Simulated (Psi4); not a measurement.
**BH2S2F (SMILES FB(S)S) at CAM-B3LYP/6-311+G(d,p)**

Aim: the energy change on altering one bond length of BH2S2F at CAM-B3LYP/6-311+G**, from 2 runs. 

The results are computed with Psi4 1.11.

1 further run of the same task is left out (set aside as unsound or not needed).

## 1. Starting point

The species is BH2S2F (6 atoms), meant as a singlet with charge 0. As SMILES, `FB(S)S`. The shape is that of a PBE0-D4/def2-TZVP optimisation. This is one conformer, not always the lowest.

Bond lengths: F1–B2 1.328 Å, B2–S3 1.805 Å, B2–S4 1.805 Å, S3–H5 1.343 Å, S4–H6 1.343 Å. Angles: F1–B2–S3 120.5°, F1–B2–S4 120.5°, S3–B2–S4 119.0°, B2–S3–H5 94.6°, B2–S4–H6 94.6°.

## 2. A single-point energy at CAM-B3LYP/6-311+G(d,p)

Input file bfh2s2.dat:

```
memory 1.6 GB

molecule molecule1 {
  0 1
  F     -0.456900    -0.765900     1.012900
  B     -0.001000    -0.023800     0.010100
  S      1.755200    -0.026800    -0.408100
  S     -1.127900     1.003700    -0.956200
  H      2.093900    -0.896800     0.557800
  H     -2.221100     0.645500    -0.262500
  units angstrom
  symmetry c1
  no_reorient
  no_com
}

set {
  basis 6-311+G**
  reference rks
  puream true
  e_convergence 1e-09
  d_convergence 1e-08
  scf_type pk
  dft_radial_points 99
  dft_spherical_points 590
}

energy('cam-b3lyp')
print_variables()
```

The run is started by

```bash
$ psi4 bfh2s2.dat bfh2s2.out -n 1
```

bfh2s2.out:

```text
[...]
  Running in c1 symmetry.
[...]
  Nuclear repulsion =  187.036881754363407
[...]
  Multiplicity = 1
[...]
  Nalpha       = 24
  Nbeta        = 24
[...]
    Number of basis functions: 116
[...]
   @RKS iter   1:  -922.31767773173635   -3.31757e-01   5.66432e-03 ADIIS/DIIS
[...]
   @RKS iter  11:  -922.43131893242821   -9.09495e-12   2.77348e-09 DIIS
[...]
    Orbital Energies [Eh]
    ---------------------
    Doubly Occupied:
       1A    -88.932539     2A    -88.932533     3A    -24.781191
       4A     -8.024548     5A     -8.024522     6A     -6.931611
       7A     -5.988387     8A     -5.988380     9A     -5.984278
      10A     -5.984270    11A     -5.980831    12A     -5.980824
      13A     -1.321395    14A     -0.861128    15A     -0.831564
      16A     -0.644536    17A     -0.564577    18A     -0.561544
      19A     -0.557597    20A     -0.472915    21A     -0.435054
      22A     -0.401727    23A     -0.377386    24A     -0.330949
[...]
  @RKS Final Energy:  -922.43131893242821
   => Energetics <=
    Nuclear Repulsion Energy =            187.0368817543634066
    One-Electron Energy =               -1646.2264380304375209
    Two-Electron Energy =                 587.3230939770609211
    DFT Exchange-Correlation Energy =     -50.5648566334148839
    Empirical Dispersion Energy =           0.0000000000000000
    VV10 Nonlocal Energy =                  0.0000000000000000
    Total Energy =                       -922.4313189324282121
[...]
 Multipole Moments:
 ------------------------------------------------------------------------------------
     Multipole            Electronic (a.u.)      Nuclear  (a.u.)        Total (a.u.)
 ------------------------------------------------------------------------------------
 L = 1.  Multiply by 2.5417464519 to convert [e a0] to [Debye]
 Dipole X            :        -11.0740364           10.9462386           -0.1277978
 Dipole Y            :        -16.0196174           15.8113385           -0.2082789
 Dipole Z            :         23.6514549          -23.3700540            0.2814009
 Magnitude           :                                                    0.3726914
[...]
```

Run time: 29 s. Hardware: 1 thread of Intel Xeon Platinum 8375C at 2.90GHz (Ice Lake), shared host; peak memory 0.84 GiB.

## 3. The distorted shape: energy and gradient at CAM-B3LYP/6-311+G(d,p)

Input file input.json:

```json
{
 "schema_name": "qcschema_input",
 "schema_version": 1,
 "molecule": {
  "schema_name": "qcschema_molecule",
  "schema_version": 2,
  "symbols": ["F", "B", "S", "S", "H", "H"],
  "geometry": [0.20138622, -2.41822016, 2.827155, 1.06291236, -1.0158544, 0.93213765, 4.38164938, -1.02152358, 0.14185418, -2.1314221, 1.89671811, -1.80695612, 5.02169962, -2.66558531, 1.96714065, -4.1972707, 1.21981821, -0.49605311],
  "molecular_charge": 0,
  "molecular_multiplicity": 1,
  "fix_symmetry": "c1"
 },
 "driver": "gradient",
 "model": {
  "method": "cam-b3lyp",
  "basis": "6-311+G**"
 },
 "keywords": {
  "puream": true,
  "e_convergence": 1e-09,
  "d_convergence": 1e-08,
  "scf_type": "pk",
  "dft_radial_points": 99,
  "dft_spherical_points": 590,
  "scf_properties": ["WIBERG_LOWDIN_INDICES", "LOWDIN_CHARGES", "MAYER_INDICES"]
 }
}
```

The run is started by

```bash
$ psi4 --qcschema input.json -n 1 --memory 1600MB
```

stdout (excerpt; [...] marks lines left out):

```text
[...]
                   'protocols': {'error_correction': {'default_policy': True, 'policies': None},
                                 'native_files': 'none',
[...]
  Running in c1 symmetry.
[...]
  Nuclear repulsion =  162.260376473102127
[...]
  Multiplicity = 1
[...]
  Nalpha       = 24
  Nbeta        = 24
[...]
    Number of basis functions: 116
[...]
   @RKS iter   1:  -922.18232609230495   -6.40540e-01   5.92336e-03 DIIS/ADIIS
[...]
   @RKS iter  12:  -922.33035693091290   -3.08091e-11   8.42036e-09 DIIS
[...]
  @RKS Final Energy:  -922.33035693091290
   => Energetics <=
    Nuclear Repulsion Energy =            162.2603764731021272
    One-Electron Energy =               -1596.1865901376208967
    Two-Electron Energy =                 562.0223877982692784
    DFT Exchange-Correlation Energy =     -50.4265310646633154
    Empirical Dispersion Energy =           0.0000000000000000
    VV10 Nonlocal Energy =                  0.0000000000000000
    Total Energy =                       -922.3303569309128989
[...]
 Multipole Moments:
 ------------------------------------------------------------------------------------
     Multipole            Electronic (a.u.)      Nuclear  (a.u.)        Total (a.u.)
 ------------------------------------------------------------------------------------
 L = 1.  Multiply by 2.5417464519 to convert [e a0] to [Debye]
 Dipole X            :          0.9501696           -0.2114737            0.7386958
 Dipole Y            :         -1.8087084            1.0200091           -0.7886993
 Dipole Z            :          1.9492798           -1.1772591            0.7720207
 Magnitude           :                                                    1.3280565
[...]
  -Total Gradient:
     Atom            X                  Y                   Z
    ------   -----------------  -----------------  -----------------
       1        0.002669049298    -0.017384668747     0.020284893115
       2        0.021848961262    -0.011648989354     0.008780998070
       3        0.014546318137    -0.008291481459     0.006486640226
       4       -0.039978290593     0.033545279893    -0.030782345322
       5        0.001501286671     0.001688694709    -0.002393782886
       6       -0.000572554180     0.002091218368    -0.002380008556
[...]
```

The result, in JSON:

```text
{
 "driver": "gradient",
 "model": {
  "method": "cam-b3lyp",
  "basis": "6-311+G**"
 },
 "success": true,
 "return_result": [0.002669049297593415, -0.017384668746851434, 0.020284893115409486, 0.021848961262001428, -0.011648989354328607, 0.008780998069718632, 0.014546318136952868, -0.008291481459162517, 0.006486640226155638, -0.03997829059336053, 0.033545279893265445, -0.030782345322266563, 0.0015012866705015754, 0.0016886947088615434, -0.0023937828855764426, -0.0005725541797061418, 0.002091218367649833, -0.002380008556483293],
 "properties": {
  "calcinfo_nbasis": 116,
  "calcinfo_nmo": 116,
  "calcinfo_nalpha": 24,
  "calcinfo_nbeta": 24,
  "calcinfo_natom": 6,
  "nuclear_repulsion_energy": 162.26037647310213,
  "return_energy": -922.3303569309129,
  "return_gradient": [0.002669049297593415, -0.017384668746851434, 0.020284893115409486, 0.021848961262001428, -0.011648989354328607, 0.008780998069718632, 0.014546318136952868, -0.008291481459162517, 0.006486640226155638, -0.03997829059336053, 0.033545279893265445, -0.030782345322266563, 0.0015012866705015754, 0.0016886947088615434, -0.0023937828855764426, -0.0005725541797061418, 0.002091218367649833, -0.002380008556483293],
  "scf_one_electron_energy": -1596.186590137621,
  "scf_two_electron_energy": 562.0223877982693,
  "scf_xc_energy": -50.426531064663315,
  "scf_dipole_moment": [0.7386958453179404, -0.7886992589156161, 0.7720207336897051],
  "scf_total_energy": -922.3303569309129,
  "scf_total_gradient": [0.002669049297593415, -0.017384668746851434, 0.020284893115409486, 0.021848961262001428, -0.011648989354328607, 0.008780998069718632, 0.014546318136952868, -0.008291481459162517, 0.006486640226155638, -0.03997829059336053, 0.033545279893265445, -0.030782345322266563, 0.0015012866705015754, 0.0016886947088615434, -0.0023937828855764426, -0.0005725541797061418, 0.002091218367649833, -0.002380008556483293],
  "scf_iterations": 12
 }
}
```

Wall time 38 s (1 thread of Intel Xeon Platinum 8375C at 2.90GHz (Ice Lake), shared host); peak memory 0.85 GiB.

## 4. Outcome

Level: CAM-B3LYP/6-311+G**.

| quantity | value |
| --- | --- |
| first shape: total energy | -922.43132 Eh |
| first shape: dipole moment | 0.95 D |
| first shape: HOMO energy | -9.01 eV |
| first shape: LUMO energy | 0.25 eV |
| first shape: HOMO–LUMO gap | 9.26 eV |
| distorted shape: total energy | -922.33036 Eh |
| distorted shape: dipole moment | 3.38 D |
| distorted shape: HOMO energy | -8.25 eV |
| distorted shape: LUMO energy | -1.70 eV |
| distorted shape: HOMO–LUMO gap | 6.56 eV |
| distorted shape: largest force on an atom | 3.116 eV/Å |
| energy change with the B2–S4 bond stretched from 1.805 to 2.708 Å | 2.747 eV |

What this shows: With the B2–S4 bond stretched from 1.805 to 2.708 Å the energy rises by 2.75 eV (265 kJ/mol). The first shape isn't relaxed at this level, so the change isn't measured from a minimum.
